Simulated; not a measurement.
# IrRh3: the cost of one run

Program: an electronic-structure code. Level of theory: DFT PBE, scalar-relativistic, plane waves, PAW. These are calculated values, not measurements.

1 further run of the same task is left out (it didn't finish).

### 1 The starting structure

Symmetry: P4/mmm, No. 123, tetragonal system. Conventional cell: a = 2.715 Å, b = 2.715 Å, c = 7.682 Å, α = 90.00°, β = 90.00°, γ = 90.00°. Ir (site symmetry 4/mmm) is surrounded by 8 Rh at 2.71 Å and 4 Ir at 2.71 Å. Around Rh (site symmetry 4mm) lie 4 Ir at 2.71 Å and 8 Rh at 2.71 to 2.72 Å. Rh (site symmetry 4/mmm) is surrounded by 12 Rh at 2.71 to 2.72 Å.

As a file:

```cif
data_structure
_symmetry_space_group_name_H-M 'P 1'
_symmetry_Int_Tables_number 1
_cell_length_a 2.7148
_cell_length_b 2.7148
_cell_length_c 7.6822
_cell_angle_alpha 90.000
_cell_angle_beta 90.000
_cell_angle_gamma 90.000
_cell_volume 56.62
loop_
_atom_site_label
_atom_site_type_symbol
_atom_site_fract_x
_atom_site_fract_y
_atom_site_fract_z
_atom_site_occupancy
Ir1 Ir 0.50000 0.50000 0.00000 1
Rh1 Rh 0.00000 0.00000 0.75135 1
Rh2 Rh 0.00000 0.00000 0.24865 1
Rh3 Rh 0.50000 0.50000 0.50000 1
```

The cell was relaxed beforehand at this level, from a generated guess; it is a trial structure. At a tolerance of 0.05 Å it has space group P4/mmm (No. 123); it has 14.15 Å³/atom, an uncorrected energy of -0.01 eV/atom over the elements.

### 2 Bands, states and charges

input.yaml reads:

```yaml
crystal:
  lattice:
    - [2.7148295002, 0.0, 0.0]
    - [0.0, 2.7148295002, 0.0]
    - [0.0, 0.0, 7.682179186]
  atoms:
    - { symbol: Ir, position: [0.5, 0.5, 0.0] }
    - { symbol: Rh, position: [0.0, 0.0, 0.7513499899] }
    - { symbol: Rh, position: [0.0, 0.0, 0.2486500101] }
    - { symbol: Rh, position: [0.5, 0.5, 0.5] }
basis:
  ecutwfc: 420
kpoints:
  mp_grid: { grid: [16, 16, 6] }
  band_path:
    path:
      - [[0.0, 0.0, 0.0], [0.0, 0.5, 0.0], [0.5, 0.5, 0.0], [0.0, 0.0, 0.0], [0.0, 0.0, 0.5], [0.0, 0.5, 0.5], [0.5, 0.5, 0.5], [0.0, 0.0, 0.5]]
      - [[0.0, 0.5, 0.0], [0.0, 0.5, 0.5]]
      - [[0.5, 0.5, 0.0], [0.5, 0.5, 0.5]]
    npoints: 14
hamiltonian:
  xc: pbe
scf:
  occupations: { method: gaussian, width: 0.1 }
  n_extra_bands: 10
output:
  forces: true
  stress: true
  eigenvalues: true
  populations: true
  dos: { projected: true, de: 0.02, nscf_kmesh: { grid: [20, 20, 8] } }
  bader: true
  write_density: true
  write_potential: true
  elf: true
  volumetric_format: npy
```

The run is started by

```sh
$ dft run input.yaml --threads 1 --pin off --max-ram 2560MiB --backend cpu --events-out ev --progress --plain --runs-dir out
```

Q: Estimate wall time and peak memory on 1 thread of Intel Xeon at 2.70GHz, shared host.

About 92 s, with a peak of 0.76 GiB.
